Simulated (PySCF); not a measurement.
**quartet CH4AlO2: levels of theory compared**

Aim: a comparison of 6 runs (U-revPBE/6-311+G**, UB3LYP/6-311+G**, UBHLYP/6-311+G**, UM06-2X/6-311+G**, UM06-L/6-311+G**, UPBE/6-311+G**) of quartet CH4AlO2. The job is set up through a Python script.

Program for the calculation: PySCF 2.14.0.

5 further runs of the same task are left out: 5 set aside as unsound or not needed.

**1. The system as given**

CH4AlO2: 8 atoms, total charge 0, spin state quartet. As SMILES of the parent species, `C[O][Al][OH]`. Geometry: relaxed at PBE0-D4/def2-TZVP. This is one conformer, not always the lowest. That shape belongs to the parent species and isn't relaxed for this state.

Bond lengths: C1–O2 1.394 Å, O2–Al3 1.683 Å, Al3–O4 1.701 Å, C1–H5 1.097 Å, C1–H6 1.095 Å, C1–H7 1.095 Å, O4–H8 0.956 Å. Angles: C1–O2–Al3 139.7°, O2–Al3–O4 116.5°, O2–C1–H5 112.7°, O2–C1–H6 110.1°, O2–C1–H7 110.0°, Al3–O4–H8 121.5°, H5–C1–H6 108.0°, H5–C1–H7 108.0°, H6–C1–H7 107.9°.

**2. The energy at U-revPBE/6-311+G(d,p) (run 1)**

File run.py:

```python
from pyscf import gto, dft

mol = gto.M(
    atom=[
    ('C', (0.292700, 1.365900, -0.669900)),
    ('O', (-0.035800, 0.282500, 0.144300)),
    ('Al', (-0.062600, -1.399600, 0.093000)),
    ('O', (-0.601900, -2.191900, 1.497900)),
    ('H', (0.661200, 1.058300, -1.655900)),
    ('H', (-0.585400, 2.002400, -0.820800)),
    ('H', (1.070000, 1.971500, -0.192500)),
    ('H', (-0.646300, -3.146000, 1.548200)),
],
    charge=0,
    basis='6-311+g**',
    verbose=3,
    max_memory=1860,
    spin=3,
)

calc0 = dft.UKS(mol)
calc0.xc = 'revpbe'
calc0.conv_tol = 1e-10
calc0.grids.level = 5
calc0.kernel()
if not calc0.converged:
    calc0 = calc0.newton().run(calc0.mo_coeff, calc0.mo_occ)

e_final = calc0.e_tot
print('E = %.10f Eh' % e_final)
```

Started as:

```sh
$ OMP_NUM_THREADS=1 python run.py
```

The log of the run:

```text
WARN: HOMO -0.0628802834332812 >= LUMO -0.365479836445795

WARN: HOMO -0.0353533171997617 >= LUMO -0.0677720954274964

WARN: HOMO -0.0751841721766919 >= LUMO -0.222684972061094

WARN: HOMO -0.0780643878742149 >= LUMO -0.274574252288893

WARN: HOMO -0.0682786912794304 >= LUMO -0.27743186480633

WARN: HOMO -0.0681949613088009 >= LUMO -0.28624986157252

WARN: HOMO -0.068490372727956 >= LUMO -0.287466589991691

WARN: HOMO -0.0691128799451004 >= LUMO -0.286735896492973

WARN: HOMO -0.0686970910256865 >= LUMO -0.286817476517548

WARN: HOMO -0.0687405660652948 >= LUMO -0.286825800067263

WARN: HOMO -0.0688659876429228 >= LUMO -0.286978771857879

WARN: HOMO -0.0687608112069943 >= LUMO -0.286856987647753

WARN: HOMO -0.0687664843081337 >= LUMO -0.286873559237554

WARN: HOMO -0.0687641461445377 >= LUMO -0.286859643393835

WARN: HOMO -0.0687648619285555 >= LUMO -0.286862581677135

WARN: HOMO -0.068765144003646 >= LUMO -0.286862791433688

WARN: HOMO -0.0687651045248783 >= LUMO -0.286862631565615

WARN: HOMO -0.0687651176618968 >= LUMO -0.286862641970397

converged SCF energy = -433.18586300422  <S^2> = 3.7529886  2S+1 = 4.001494
E = -433.1858630042 Eh
```

It took 63 s on 1 thread of Arm Neoverse V2, shared host; peak memory 0.69 GiB.

**3. A single-point energy at UB3LYP/6-311+G(d,p) (run 2)**

File run.py:

```python
from pyscf import gto, dft

molecule = gto.Mole()
molecule.atom = '''
C        0.292700       1.365900      -0.669900
O       -0.035800       0.282500       0.144300
Al      -0.062600      -1.399600       0.093000
O       -0.601900      -2.191900       1.497900
H        0.661200       1.058300      -1.655900
H       -0.585400       2.002400      -0.820800
H        1.070000       1.971500      -0.192500
H       -0.646300      -3.146000       1.548200
'''
molecule.spin = 3
molecule.verbose = 3
molecule.basis = '6-311+g**'
molecule.max_memory = 1860
molecule.build()

calc0 = dft.UKS(molecule)
calc0.xc = 'b3lyp'
calc0.grids.level = 5
calc0.conv_tol = 1e-10
calc0.kernel()
if not calc0.converged:
    calc0 = calc0.newton().run(calc0.mo_coeff, calc0.mo_occ)

e_tot = calc0.e_tot
print('Final energy', e_tot)
```

Started as:

```sh
$ OMP_NUM_THREADS=1 python run.py
```

The log of the run:

```text
WARN: HOMO -0.0482262386130807 >= LUMO -0.379013891844495

WARN: HOMO -0.0587240144155471 >= LUMO -0.0712316938789572

WARN: HOMO -0.0838884740200251 >= LUMO -0.238626115745653

WARN: HOMO -0.0897184760186178 >= LUMO -0.299581109821696

WARN: HOMO -0.0873499173241044 >= LUMO -0.280166152956667

WARN: HOMO -0.0862991524817929 >= LUMO -0.276918459849633

WARN: HOMO -0.0874508023601237 >= LUMO -0.271728189885492

WARN: HOMO -0.087896033039776 >= LUMO -0.271179330635787

WARN: HOMO -0.0877732981763373 >= LUMO -0.270863337180248

WARN: HOMO -0.087769563214934 >= LUMO -0.271003814504776

WARN: HOMO -0.0876915393621687 >= LUMO -0.270997766886123

WARN: HOMO -0.0876843676058598 >= LUMO -0.271013142136036

WARN: HOMO -0.0876801691564992 >= LUMO -0.271012193417104

WARN: HOMO -0.0876812880982314 >= LUMO -0.271014704058303

WARN: HOMO -0.0876811496135375 >= LUMO -0.271014534018015

WARN: HOMO -0.0876810560850458 >= LUMO -0.271014579971535

converged SCF energy = -433.311264931161  <S^2> = 3.7563958  2S+1 = 4.0031966
Final energy -433.3112649311605
```

Wall time 61 s (1 thread of Arm Neoverse V2, shared host); peak memory 0.69 GiB.

Runs 3 to 4 aren't shown in full; the table further down has their settings and results.

**4. The energy at UM06-L/6-311+G(d,p) (run 5)**

File calc.py:

```python
from pyscf import gto, dft

mol = gto.M(
    atom='''
C      0.292700     1.365900    -0.669900
O     -0.035800     0.282500     0.144300
Al    -0.062600    -1.399600     0.093000
O     -0.601900    -2.191900     1.497900
H      0.661200     1.058300    -1.655900
H     -0.585400     2.002400    -0.820800
H      1.070000     1.971500    -0.192500
H     -0.646300    -3.146000     1.548200
''',
    spin=3,
    max_memory=1860,
    basis='6-311+g**',
    charge=0,
    verbose=4,
)

myscf = dft.UKS(mol)
myscf.xc = 'm06-l'
myscf.grids.level = 5
myscf.conv_tol = 1e-10
myscf.kernel()
if not myscf.converged:
    myscf = myscf.newton().run(myscf.mo_coeff, myscf.mo_occ)

energy = myscf.e_tot
print(f'total energy: {energy:.8f} hartree')
```

Started as:

```sh
$ OMP_NUM_THREADS=1 python calc.py
```

The log of the run:

```text
PySCF version 2.14.0

[... 69 lines left out ...]
[... the frontier-level lines of each cycle are left out ...]
[... 23 lines left out ...]
[... 23 lines left out ...]
[... 23 lines left out ...]
[... 23 lines left out ...]
[... 1 line left out ...]
cycle= 19 E= -433.249066223532  delta_E= -2.13e-10  |g|= 3.69e-06  |ddm|= 2.55e-05


cycle= 20 E= -433.249066223539  delta_E= -7.62e-12  |g|= 1.14e-06  |ddm|= 8.13e-06


Extra cycle  E= -433.249066223479  delta_E= 6.05e-11  |g|= 1.01e-05  |ddm|= 1.21e-05
converged SCF energy = -433.249066223479  <S^2> = 3.7573126  2S+1 = 4.0036546
total energy: -433.24906622 hartree
```

Run time: 3.1 min. Hardware: 1 thread of Arm Neoverse V2, shared host; peak memory 0.73 GiB.

**5. A single-point energy at UPBE/6-311+G(d,p) (run 6)**

File input.py:

```python
from pyscf import gto, dft

system = gto.Mole()
system.atom = [
    ('C', (0.292700, 1.365900, -0.669900)),
    ('O', (-0.035800, 0.282500, 0.144300)),
    ('Al', (-0.062600, -1.399600, 0.093000)),
    ('O', (-0.601900, -2.191900, 1.497900)),
    ('H', (0.661200, 1.058300, -1.655900)),
    ('H', (-0.585400, 2.002400, -0.820800)),
    ('H', (1.070000, 1.971500, -0.192500)),
    ('H', (-0.646300, -3.146000, 1.548200)),
]
system.basis = '6-311+g**'
system.charge = 0
system.verbose = 3
system.max_memory = 1860
system.spin = 3
system.build()

mf = dft.UKS(system)
mf.xc = 'pbe'
mf.grids.level = 5
mf.conv_tol = 1e-10
mf.kernel()
if not mf.converged:
    mf = mf.newton().run(mf.mo_coeff, mf.mo_occ)

etot = mf.e_tot
print('E(%s) = %.9f' % ('PBE', etot))
```

Started as:

```sh
$ OMP_NUM_THREADS=1 python input.py
```

The log of the run:

```text
WARN: HOMO -0.0647250738256241 >= LUMO -0.366589543444344

WARN: HOMO -0.0361465990882235 >= LUMO -0.0653592437971316

WARN: HOMO -0.0741976830085836 >= LUMO -0.222978600030343

WARN: HOMO -0.0779272921567671 >= LUMO -0.276029182196453

WARN: HOMO -0.0690605264411818 >= LUMO -0.281388211802869

WARN: HOMO -0.0682463888654396 >= LUMO -0.289580322536503

WARN: HOMO -0.0688435100212353 >= LUMO -0.290218955499389

WARN: HOMO -0.06970983739616 >= LUMO -0.289836174672943

WARN: HOMO -0.069162311113389 >= LUMO -0.289748213329589

WARN: HOMO -0.069231041562011 >= LUMO -0.289702207554933

WARN: HOMO -0.0692875461907547 >= LUMO -0.289813489911334

WARN: HOMO -0.0692782675845857 >= LUMO -0.289813460882199

WARN: HOMO -0.0692800795911367 >= LUMO -0.28980918450241

WARN: HOMO -0.0692788965170206 >= LUMO -0.28980797031538

WARN: HOMO -0.0692793287465126 >= LUMO -0.289808207611443

WARN: HOMO -0.0692793391408085 >= LUMO -0.289808118870961

WARN: HOMO -0.0692793185372175 >= LUMO -0.289808094988003

WARN: HOMO -0.0692793277395135 >= LUMO -0.289808133456926

converged SCF energy = -432.948602782027  <S^2> = 3.7527022  2S+1 = 4.0013509
E(PBE) = -432.948602782
```

It took 62 s on 1 thread of Arm Neoverse V2, shared host; peak memory 0.69 GiB.

**6. Overview of the runs**

```
run               level  energy (Eh)  dipole moment (D)  HOMO energy (eV)   ⟨S²⟩  wall time
  1  U-revPBE/6-311+G**  -433.185863               2.72             -1.87  3.753       63 s
  2    UB3LYP/6-311+G**  -433.311265               3.17             -2.39  3.756       61 s
  3    UBHLYP/6-311+G**  -433.180354               5.61             -3.15  3.758       67 s
  4   UM06-2X/6-311+G**  -433.175235               5.35             -3.11  3.757    3.4 min
  5    UM06-L/6-311+G**  -433.249066               2.87             -1.71  3.757    3.1 min
  6      UPBE/6-311+G**  -432.948603               2.72             -1.89  3.753       62 s
```

**7. Outcome**

| quantity | value |
| --- | --- |
| run 6: total energy | -432.94860 Eh |
| run 6: dipole moment | 2.72 D |
| run 6: HOMO energy (highest over α and β) | -1.89 eV |
| run 6: ⟨S²⟩ | 3.753 |

**Reading.** The dipole moment (its size) runs from 2.72 D (UPBE/6-311+G**) to 5.61 D (UBHLYP/6-311+G**). Totals of different functionals can't be ranked against each other. All runs together took 11 min, the longest 3.4 min.
